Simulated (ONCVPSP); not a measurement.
# An ONCV potential for Ac, from input to tests

Task: generate the file, and judge it by its errors in other configurations, its logarithmic derivatives, its ghosts and its cutoff.

Method: ONCVPSP 4.0.1, PBE, scalar-relativistic.

### 1 The design

The settings as typed:

| Item | Value |
| --- | --- |
| element | actinium (Ac, Z = 89) |
| type | optimised norm-conserving Vanderbilt (ONCV) |
| frozen core | [Xe] 4f14 5d10 |
| valence charge | 11 |
| reference configuration | 6s2 6p6 6d1 7s2 |
| partial waves | 6s+7s: rc 2.45 bohr, ncon 4, nbas 7, qcut 5.3 1/bohr, 2 projectors; 6p: rc 2.60 bohr, ncon 3, nbas 6, qcut 4.7 1/bohr, 2 projectors, debl 1.6 Ha; 6d: rc 4.00 bohr, ncon 4, nbas 9, qcut 3.2 1/bohr, 2 projectors, debl 1.2 Ha; f scattering state at 0.4 Ha: rc 3.20 bohr, ncon 4, nbas 9, qcut 3 1/bohr, 2 projectors, debl 1.9 Ha |
| local potential | polynomial inside 2.10 bohr (lpopt 3, dvloc0 0 Ha) |
| core correction | Teter function, parameters optimised by the program |

The nodes and maxima of the atom's own shells, from an earlier all-electron run, set the scale for the radii.

All-electron outer shells of the reference configuration (PBE, scalar-relativistic, ld1.x):

| shell | level (eV) | outermost node (bohr) | outermost maximum (bohr) |
| --- | --- | --- | --- |
| 5d | -80.13 | 0.45 | 0.86 |
| 6s | -40.59 | 0.84 | 1.45 |
| 6p | -20.12 | 0.95 | 1.75 |
| 7s | -3.94 | 1.90 | 3.76 |
| 6d | -2.25 | 1.17 | 2.65 |
| 7p | -1.18 | 2.40 | 5.20 |

### 2 Generation

Ac.dat

```
# ATOM AND REFERENCE CONFIGURATION
# atsym  z   nc   nv     iexc    psfile
  Ac 89.00   13    4        4      upf
#
#   n    l    f
    1    0    2.00
    2    0    2.00
    2    1    6.00
    3    0    2.00
    3    1    6.00
    3    2   10.00
    4    0    2.00
    4    1    6.00
    4    2   10.00
    4    3   14.00
    5    0    2.00
    5    1    6.00
    5    2   10.00
    6    0    2.00
    6    1    6.00
    6    2    1.00
    7    0    2.00
#
# PSEUDOPOTENTIAL AND OPTIMIZATION
# lmax
    3
#
#   l,   rc,      ep,       ncon, nbas, qcut
    0    2.45    0.00    4    7    5.30
    1    2.60    0.00    3    6    4.70
    2    4.00    0.00    4    9    3.20
    3    3.20    0.40    4    9    3.00
#
# LOCAL POTENTIAL
# lloc, lpopt,  rc(5),   dvloc0
    4    3    2.10    0.00
#
# VANDERBILT-KLEINMAN-BYLANDER PROJECTORs
# l, nproj, debl
    0    2    0.30
    1    2    1.60
    2    2    1.20
    3    2    1.90
#
# MODEL CORE CHARGE
# icmod, fcfact, rcfact
    4    0.40    0.00
#
# LOG DERIVATIVE ANALYSIS
# epsh1, epsh2, depsh
   -3.00    5.00    0.02
#
# OUTPUT GRID
# rlmax, drl
    6.00    0.01
#
# TEST CONFIGURATIONS
# ncnf
    4
# nvcnf
#   n    l    f
    4
    6    0    2.00
    6    1    6.00
    6    2    1.00
    7    0    1.00
#
    4
    6    0    2.00
    6    1    6.00
    6    2    1.00
    7    0    0.00
#
    4
    6    0    2.00
    6    1    6.00
    6    2    0.00
    7    0    0.00
#
    4
    6    0    2.00
    6    1    6.00
    6    2    1.00
    7    0    1.50
#
```

Launch:

```console
$ oncvpsp.x < Ac.dat > Ac.out
```

Output in Ac.out (without the consistency checks and plot data):

```text
ONCVPSP  (Optimized Norm-Conservinng Vanderbilt PSeudopotential)
scalar-relativistic version 4.0.1

#   n    l    f        energy (Ha)
    1    0    2.00    -3.9367596E+03
    2    0    2.00    -7.2674669E+02
    2    1    6.00    -6.0996297E+02
    3    0    2.00    -1.8122699E+02
    3    1    6.00    -1.4853843E+02
    3    2   10.00    -1.1881101E+02
    4    0    2.00    -4.5031285E+01
    4    1    6.00    -3.4345182E+01
    4    2   10.00    -2.3124342E+01
    4    3   14.00    -1.1052745E+01
    5    0    2.00    -9.6571554E+00
    5    1    6.00    -6.4360339E+00
    5    2   10.00    -2.9446859E+00
    6    0    2.00    -1.4915869E+00
    6    1    6.00    -7.3944880E-01
    6    2    1.00    -8.2770368E-02
    7    0    2.00    -1.4497874E-01

Reference configufation results
  iterations    26
  all-electron total energy (Ha)   -2.57038766D+04

Begin loop to  construct optimized pseudo wave functions
and semi-local pseudopoentials for all angular momenta

Calculating optimized projector #   1

 for l=   0

    Fraction of norm inside rc  0.938761
    Optimizing pswf for qcut=   5.29 a_B^-1,  ecut=  14.00 Ha
    Residual kinetic energy error=  9.00D-07 Ha

    Energy error per electron        Cutoff
         Ha          eV             Ha
         0.01000     0.27211        7.17
         0.00100     0.02721        9.46
         0.00010     0.00272       11.12
         0.00001     0.00027       12.68

Calculating optimized projector #   2

 for l=   0

    Fraction of norm inside rc  0.067277
    Optimizing pswf for qcut=   5.29 a_B^-1,  ecut=  14.00 Ha
    Residual kinetic energy error=  1.43D-06 Ha

    Energy error per electron        Cutoff
         Ha          eV             Ha
         0.01000     0.27211        5.92
         0.00100     0.02721        8.83
         0.00010     0.00272       10.93
         0.00001     0.00027       12.78

   Wellstate for l =  1  n =  8
     eigenvalue =   0.8606
     asymptotic potential =   1.3606
     half-point radius =  5.6405

Calculating optimized projector #   1

 for l=   1

    Fraction of norm inside rc  0.839036
    Optimizing pswf for qcut=   4.70 a_B^-1,  ecut=  11.02 Ha
    Residual kinetic energy error=  5.19D-06 Ha

    Energy error per electron        Cutoff
         Ha          eV             Ha
         0.01000     0.27211        2.92
         0.00100     0.02721        6.90
         0.00010     0.00272        8.87
         0.00001     0.00027       10.95

Calculating optimized projector #   2

 for l=   1

    Fraction of norm inside rc  0.119332
    Optimizing pswf for qcut=   4.70 a_B^-1,  ecut=  11.02 Ha
    Residual kinetic energy error=  2.65D-05 Ha

    Energy error per electron        Cutoff
         Ha          eV             Ha
         0.01000     0.27211        3.45
         0.00100     0.02721        7.99
         0.00010     0.00272        9.98
         0.00001     0.00027       14.88

   Wellstate for l =  2  n =  9
     eigenvalue =   1.1172
     asymptotic potential =   1.6172
     half-point radius =  8.2071

Calculating optimized projector #   1

 for l=   2

    Fraction of norm inside rc  0.684140
    Optimizing pswf for qcut=   3.20 a_B^-1,  ecut=   5.12 Ha
    Residual kinetic energy error=  5.46D-06 Ha

    Energy error per electron        Cutoff
         Ha          eV             Ha
         0.01000     0.27211        2.50
         0.00100     0.02721        3.47
         0.00010     0.00272        4.25
         0.00001     0.00027        5.44

Calculating optimized projector #   2

 for l=   2

    Fraction of norm inside rc  0.229528
    Optimizing pswf for qcut=   3.20 a_B^-1,  ecut=   5.12 Ha
    Residual kinetic energy error=  1.20D-04 Ha

    Energy error per electron        Cutoff
         Ha          eV             Ha
         0.01000     0.27211        3.32
         0.00100     0.02721        4.38
         0.00010     0.00272        5.65
         0.00001     0.00027       12.00

WARNING wellstate: localized bound state found for n= 5 l= 3
WARNING this state with energy  0.00110515
WARNING will be used for the first projector

   Wellstate for l =  3  n =  8
     eigenvalue =   1.9011
     asymptotic potential =   2.4011
     half-point radius =  5.7778

Calculating optimized projector #   1

 for l=   3

    Fraction of norm inside rc  0.826448
    Optimizing pswf for qcut=   3.00 a_B^-1,  ecut=   4.50 Ha
    Residual kinetic energy error=  1.45D-01 Ha

    Energy error per electron        Cutoff
         Ha          eV             Ha
         0.01000     0.27211       28.38
         0.00100     0.02721       34.78
         0.00010     0.00272       74.63

Calculating optimized projector #   2

 for l=   3

    Fraction of norm inside rc  0.234433
    Optimizing pswf for qcut=   3.00 a_B^-1,  ecut=   4.50 Ha
    Residual kinetic energy error=  9.76D-01 Ha

    Energy error per electron        Cutoff
         Ha          eV             Ha
         0.01000     0.27211       31.64
         0.00100     0.02721       42.36
         0.00010     0.00272       52.46
         0.00001     0.00027       75.58

Construct Vanderbilt / Kleinmman-Bylander projectors

B matrix Hermiticity error, ll=   0
   1   2    1.1214E-04

  Orthonormal projector coefficients  5.1754E+00  5.1134E-01

B matrix Hermiticity error, ll=   1
   1   2   -1.3871E-04

  Orthonormal projector coefficients  2.8058E+00  5.4160E-01

B matrix Hermiticity error, ll=   2
   1   2    3.9772E-05

  Orthonormal projector coefficients  2.7297E+00  5.6043E-01

B matrix Hermiticity error, ll=   3
   1   2    1.4194E-04

  Orthonormal projector coefficients -4.0284E+00 -2.4722E+00

Model core correction analysis
  based on d2Exc/dn_idn_j

d2excae - all-electron derivatives

   -2.400553D-02   -1.917615D-02   -4.798651D-03   -1.555700D-03
   -1.917606D-02   -2.098696D-02   -9.596428D-03   -3.182762D-03
   -4.798462D-03   -9.596299D-03   -1.637827D-02   -1.598798D-02
   -1.555406D-03   -3.181890D-03   -1.598486D-02   -2.197228D-02

d2excps - pseudofunction derivatives with no core correction

   -3.524010D-02   -2.493964D-02   -5.824455D-03   -2.709670D-03
   -2.494101D-02   -2.299485D-02   -9.922404D-03   -3.846655D-03
   -5.824468D-03   -9.922222D-03   -1.657473D-02   -1.617083D-02
   -2.709692D-03   -3.845785D-03   -1.616772D-02   -2.211298D-02

rms 2nd derivative error    3.559213E-03

rmatch, rhocmatch    1.3983    2.5479

Coarse scan for minimum error
  matrix elements: rms 2nd-derivative errors (mHa)
  column index : amplitude prefactor to rhocmatch
  row index : scale prefactor to rmatch

         1.500  2.000  2.500  3.000  3.500  4.000  4.500  5.000  5.500  6.000

  1.0    2.702  2.535  2.405  2.296  2.202  2.119  2.043  1.972  1.906  1.844
  1.1    2.400  2.165  1.973  1.810  1.666  1.538  1.420  1.312  1.211  1.116
  1.2    2.066  1.758  1.501  1.281  1.087  0.914  0.759  0.621  0.499  0.399
  1.3    1.712  1.331  1.016  0.751  0.535  0.383  0.334  0.397  0.517  0.654
  1.4    1.355  0.919  0.592  0.422  0.473  0.653  0.862  1.070  1.269  1.458
  1.5    1.024  0.616  0.528  0.733  1.016  1.300  1.568  1.818  2.051  2.267
  1.6    0.783  0.637  0.909  1.276  1.633  1.963  2.266  2.544  2.800  3.036
  1.7    0.735  0.960  1.401  1.839  2.240  2.602  2.929  3.227  3.498  3.748
  1.8    0.912  1.375  1.902  2.386  2.817  3.202  3.547  3.859  4.141  4.399
  1.9    1.211  1.809  2.391  2.908  3.363  3.764  4.122  4.443  4.733  4.997

Nelder-Mead iteration
 converged in  24 steps
amplitude prefactor, scale prefactor
    7.6564    1.1874

Optimized Teter model core charge

d2excps - pseudofunction derivatives with core correction

   -2.389426D-02   -1.933687D-02   -5.387679D-03   -1.606019D-03
   -1.933687D-02   -2.035906D-02   -9.809683D-03   -3.300712D-03
   -5.387520D-03   -9.809528D-03   -1.662220D-02   -1.611701D-02
   -1.605729D-03   -3.299817D-03   -1.611391D-02   -2.199805D-02

rms 2nd derivative error    2.925722E-04

Pseudoatom total energy  -29.952303

Diagnostic tests using Vanderbilt-Kleinman-Bylander pseudopotentials
  1 or more projectors used as specified by nproj input data

   l    rcore       rmatch      e in        delta e   norm test  slope test

   0   2.4535569   2.5280522  -1.4915869   0.0000008   1.0001159   1.0001126
   0   2.4535569   2.5280522  -0.1449787   0.0000015   1.0000280   1.0000229

   1   2.6048094   2.6838970  -0.7394488   0.0000080   1.0000830   1.0000991
   1   2.6048094   2.6838970   0.8605512   0.0000368   1.0001757   1.0001757

   2   4.0071035   4.1287678  -0.0827704  -0.0000000   1.0000161   1.0000186
   2   4.0071035   4.1287678   1.1172296   0.0000044   1.0000859   1.0000859

   3   3.2114804   3.3089879   0.0011051  -0.0000003   1.0001898   1.0001898
   3   3.2114804   3.3089879   1.9011051   0.0000007   1.0001482   1.0001482

 Testing for bound ghosts
   n   l    E NL Schr. Eq   E Basis Diag.   E Cutoff

   1   0       -1.491586       -1.491586     31.64
   2   0       -0.144977       -0.126173     31.64

   2   1       -0.739441       -0.739444     22.93

   3   2       -0.082770       -0.082571     27.60

 Testing for highly-localized positive-energy ghosts
       l    <radius>/rc     E Basis Diag.   E Cutoff

       0        0.647805        5.245585     31.64  WARNING - GHOST(+)

Test configuration 0

   n   l     f        eae           eps        diff
   1   0  2.0000-3936.75964276
   2   0  2.0000 -726.74668647
   2   1  6.0000 -609.96296862
   3   0  2.0000 -181.22699204
   3   1  6.0000 -148.53842503
   3   2 10.0000 -118.81100840
   4   0  2.0000  -45.03128508
   4   1  6.0000  -34.34518221
   4   2 10.0000  -23.12434158
   4   3 14.0000  -11.05274549
   5   0  2.0000   -9.65715540
   5   1  6.0000   -6.43603385
   5   2 10.0000   -2.94468589
   6   0  2.0000   -1.49158693   -1.49158608    8.49D-07
   6   1  6.0000   -0.73944880   -0.73944084    7.96D-06
   6   2  1.0000   -0.08277037   -0.08277038   -1.46D-08
   7   0  2.0000   -0.14497874   -0.14497727    1.47D-06

    Total energies and differences
      AE_ref= -2.57038766D+04  AE_tst= -2.57038766D+04  dif=  0.00D+00
      PS_ref= -2.99523033D+01  PS_tst= -2.99523033D+01  dif=  3.55D-15
      PSP excitation error= -3.55D-15

Test configuration 1

   n   l     f        eae           eps        diff
   1   0  2.0000-3936.97444227
   2   0  2.0000 -726.96091656
   2   1  6.0000 -610.17719622
   3   0  2.0000 -181.44124361
   3   1  6.0000 -148.75267554
   3   2 10.0000 -119.02522792
   4   0  2.0000  -45.24551349
   4   1  6.0000  -34.55939204
   4   2 10.0000  -23.33852785
   4   3 14.0000  -11.26693063
   5   0  2.0000   -9.87109469
   5   1  6.0000   -6.64983989
   5   2 10.0000   -3.15813610
   6   0  2.0000   -1.70407783   -1.70467603   -5.98D-04
   6   1  6.0000   -0.95085297   -0.95104286   -1.90D-04
   6   2  1.0000   -0.27369279   -0.27358806    1.05D-04
   7   0  1.0000   -0.31870128   -0.31876671   -6.54D-05

    Total energies and differences
      AE_ref= -2.57038766D+04  AE_tst= -2.57036466D+04  dif=  2.30D-01
      PS_ref= -2.99523033D+01  PS_tst= -2.97221762D+01  dif=  2.30D-01
      PSP excitation error= -9.28D-05

Test configuration 2

   n   l     f        eae           eps        diff
   1   0  2.0000-3937.22573634
   2   0  2.0000 -727.21147405
   2   1  6.0000 -610.42774363
   3   0  2.0000 -181.69177052
   3   1  6.0000 -149.00319744
   3   2 10.0000 -119.27572272
   4   0  2.0000  -45.49592035
   4   1  6.0000  -34.80975974
   4   2 10.0000  -23.58885545
   4   3 14.0000  -11.51725124
   5   0  2.0000  -10.12084807
   5   1  6.0000   -6.89931924
   5   2 10.0000   -3.40697541
   6   0  2.0000   -1.95050922   -1.95186668   -1.36D-03
   6   1  6.0000   -1.19388860   -1.19431864   -4.30D-04
   6   2  1.0000   -0.49092224   -0.49054686    3.75D-04

    Total energies and differences
      AE_ref= -2.57038766D+04  AE_tst= -2.57032332D+04  dif=  6.43D-01
      PS_ref= -2.99523033D+01  PS_tst= -2.93085148D+01  dif=  6.44D-01
      PSP excitation error= -3.30D-04

Test configuration 3

psatom: WARNING lschvkbb convergence error n,l,iter=   3   2   4
ea(ii),et,emin,emax -8.946666E-02 -9.841332E-02 -9.841332E-02 -9.841332E-02
run_config: WARNING for fully non-local PS atom, stg. 1
 WARNING no output for configuration 4

Test configuration 4

   n   l     f        eae           eps        diff
   1   0  2.0000-3936.86194880
   2   0  2.0000 -726.84872694
   2   1  6.0000 -610.06500875
   3   0  2.0000 -181.32904922
   3   1  6.0000 -148.64048213
   3   2 10.0000 -118.91304959
   4   0  2.0000  -45.13334167
   4   1  6.0000  -34.44723185
   4   2 10.0000  -23.22638134
   4   3 14.0000  -11.15478536
   5   0  2.0000   -9.75910907
   5   1  6.0000   -6.53793707
   5   2 10.0000   -3.04644416
   6   0  2.0000   -1.59301356   -1.59329232   -2.79D-04
   6   1  6.0000   -0.84057175   -0.84065633   -8.46D-05
   6   2  1.0000   -0.17449651   -0.17445662    3.99D-05
   7   0  1.5000   -0.22924011   -0.22926306   -2.30D-05

    Total energies and differences
      AE_ref= -2.57038766D+04  AE_tst= -2.57037834D+04  dif=  9.33D-02
      PS_ref= -2.99523033D+01  PS_tst= -2.98589879D+01  dif=  9.33D-02
      PSP excitation error= -3.40D-05
```

It took 7.3 s on 1 thread of Intel Xeon 6975P-C, shared host.

The projector energies used in the f channel were 0.001, 1.901 Ha; the program set a typed value aside.

All-electron and pseudo partial waves u(r) = r·R(r), from the program's wave files:

```
r (bohr)    6p AE   6p PS
   0.200   0.1067  0.0217
   0.400   0.0373  0.0858
   0.600  -0.4281  0.1878
   0.800  -0.2957  0.3186
   1.000   0.1026  0.4630
   1.200   0.4697  0.6014
   1.400   0.7088  0.7137
   1.600   0.8223  0.7842
   1.800   0.8417  0.8059
   2.000   0.8007  0.7810
   2.200   0.7266  0.7200
   2.400   0.6385  0.6376
   2.600   0.5485  0.5484
   2.800   0.4634  0.4634
   3.000   0.3869  0.3869
   3.200   0.3201  0.3201
   3.400   0.2630  0.2630
   3.600   0.2149  0.2149
   3.800   0.1748  0.1748
   4.000   0.1417  0.1417
   4.200   0.1145  0.1145
   4.400   0.0922  0.0922
   4.600   0.0741  0.0741
   4.800   0.0594  0.0594
   5.000   0.0475  0.0475
   5.200   0.0380  0.0380
```

Densities times 4π (e/bohr³); a dash where the program caps the true core:

| r (bohr) | pseudo valence | true core | model core |
| --- | --- | --- | --- |
| 0.200 | 0.2614 | – | 18.63 |
| 0.600 | 1.165 | – | 12.84 |
| 1.000 | 2.332 | – | 5.925 |
| 1.400 | 2.472 | 2.526 | 1.7 |
| 1.800 | 1.664 | 0.2819 | 0.254 |
| 2.200 | 0.8449 | 0.03136 | 0.0108 |
| 2.600 | 0.3898 | 0.003531 | 0.0001994 |
| 3.000 | 0.1955 | 0.0004043 | 0.0001782 |
| 3.400 | 0.1126 | 4.717e-05 | 4.109e-06 |
| 3.800 | 0.07194 | 5.61e-06 | 1.242e-05 |
| 4.200 | 0.04823 | 7.141e-07 | 1.859e-07 |
| 4.600 | 0.03265 | 1e-07 | 1.593e-06 |
| 5.000 | 0.02194 | 0 | 0 |

### 3 Transferability, from the output's test configurations

1 test gave no usable energy difference (6s2 6p6 6d0 7s0).

Energies count from the reference configuration 6s2 6p6 6d1 7s2; the error is all-electron less pseudo.

| valence configuration | charge | ΔE all-electron (eV) | error AE − PS (meV) |
| --- | --- | --- | --- |
| 6s2 6p6 6d1 7s1 | +1 | 6.260 | -2.5 |
| 6s2 6p6 6d1 7s0 | +2 | 17.509 | -9.0 |
| 6s2 6p6 6d1 7s1.5 | +0.5 | 2.538 | -0.9 |

### 4 Does it scatter like the atom?

Taken from the files of the generation run. The phase is arctan(r·R′/R) of the radial function R, unwrapped, with energies in Ha. A pole is an energy at which the radial function vanishes at the test radius. The pseudo phase is shifted by a multiple of π to meet the all-electron one at the reference energy. Levels narrower than the energy grid can be missing from the poles. The last column is the largest difference on the grid between −0.5 and +0.5 Ha.

```tsv
channel	radius (bohr)	reference (Ha)	poles AE	poles PS	window around the reference with phases within 0.05 rad (Ha)	largest difference near zero (rad)
s	2.48	-0.14	-1.24, 3.33	-1.24, 3.27	below 4.5	0.000
p	2.64	-0.74	-0.33, 3.80	-0.33, 3.52	below 4.0	0.000
d	4.06	-0.08	-2.94, 0.10, 1.59, 3.95	0.10, 1.60, 4.28	-2.9 to 2.4	0.000
f	3.25	0.00	0.09, 1.79, 4.67	0.09, 1.79	below 2.6	0.025
```

Phases (rad) along the scan:

| E (Ha) | f AE | f PS | s AE | s PS |
| --- | --- | --- | --- | --- |
| -2.98 | 1.431 | 1.429 | 1.298 | 1.298 |
| -2.54 | 1.418 | 1.416 | 1.224 | 1.224 |
| -2.10 | 1.402 | 1.399 | 1.003 | 1.003 |
| -1.66 | 1.379 | 1.375 | -0.856 | -0.856 |
| -1.22 | 1.343 | 1.338 | -1.582 | -1.582 |
| -0.78 | 1.279 | 1.271 | -1.744 | -1.744 |
| -0.34 | 1.085 | 1.071 | -1.883 | -1.883 |
| 0.10 | -1.589 | -1.595 | -2.133 | -2.133 |
| 0.54 | -2.493 | -2.530 | -2.916 | -2.916 |
| 0.98 | -4.314 | -4.309 | -4.038 | -4.039 |
| 1.42 | -4.610 | -4.608 | -4.399 | -4.400 |
| 1.86 | -4.729 | -4.729 | -4.538 | -4.539 |
| 2.30 | -4.844 | -4.838 | -4.612 | -4.614 |
| 2.74 | -5.186 | -5.065 | -4.662 | -4.665 |
| 3.18 | -7.364 | -6.569 | -4.701 | -4.705 |
| 3.62 | -7.700 | -7.536 | -4.735 | -4.742 |
| 4.06 | -7.788 | -7.694 | -4.769 | -4.786 |
| 4.50 | -7.838 | -7.760 | -4.808 | -4.865 |
| 4.94 | -7.879 | -7.800 | -4.863 | -6.183 |

### 5 Convergence and ghost test

Read off the output, the cutoffs (Ha) at which the residual kinetic energy of the hardest occupied pseudo-wave falls to 1 and 0.1 mHa per electron: 9.5 Ha and 11 Ha.

The program's own ghost test: no bound ghost flagged; GHOST(+) flagged for s at 142.7 eV.

Cutoff (Ha) at which the first wave of each channel reaches a given error (Ha per electron):

| error | s | p | d | f |
| --- | --- | --- | --- | --- |
| 1.0e-02 | 7.2 | 2.9 | 2.5 | 28.4 |
| 3.2e-03 | 8.4 | 4.9 | 3.1 | 32.4 |
| 1.0e-03 | 9.5 | 6.9 | 3.5 | 34.8 |
| 3.2e-04 | 10.4 | 8.1 | 3.8 | 41.9 |
| 1.0e-04 | 11.1 | 8.9 | 4.2 | 74.6 |

### 6 What came out

| quantity | value |
| --- | --- |
| cutoffs for 1 and 0.1 mHa per electron, occupied waves | 9.5 Ha and 11 Ha |
| bound ghosts | none found |
| GHOST(+) flags | s at 143 eV |
| largest test error (AE − PS) | -9.0 meV, for 6s2 6p6 6d1 7s0 (1 test unsolved) |
| largest phase difference near zero energy, channels read | 0.025 rad |
| rms error of d²Exc/dn², without and with the model core | 3.56 and 0.29 mHa |
| projector energies reset by the program | f: 0.001, 1.901 Ha |

What this shows: The worst unpolarised test, 6s2 6p6 6d1 7s0, is off by 9.0 meV on 17.5 eV; by total energies transferability rates as good where solved. Of the tests 1 gave no usable energy difference, which is a warning in itself. By its cutoff, 9.5 Ha for the looser tolerance, it is soft on the atom at that tolerance. That counts occupied waves only; other projectors can need more. The program's ghost test flags no bound state. Near zero energy the phases of the channels with partial waves agree within 0.025 rad. The program also flags highly localised states, GHOST(+) (s). These are tests on the free atom; a crystal test is still owed.
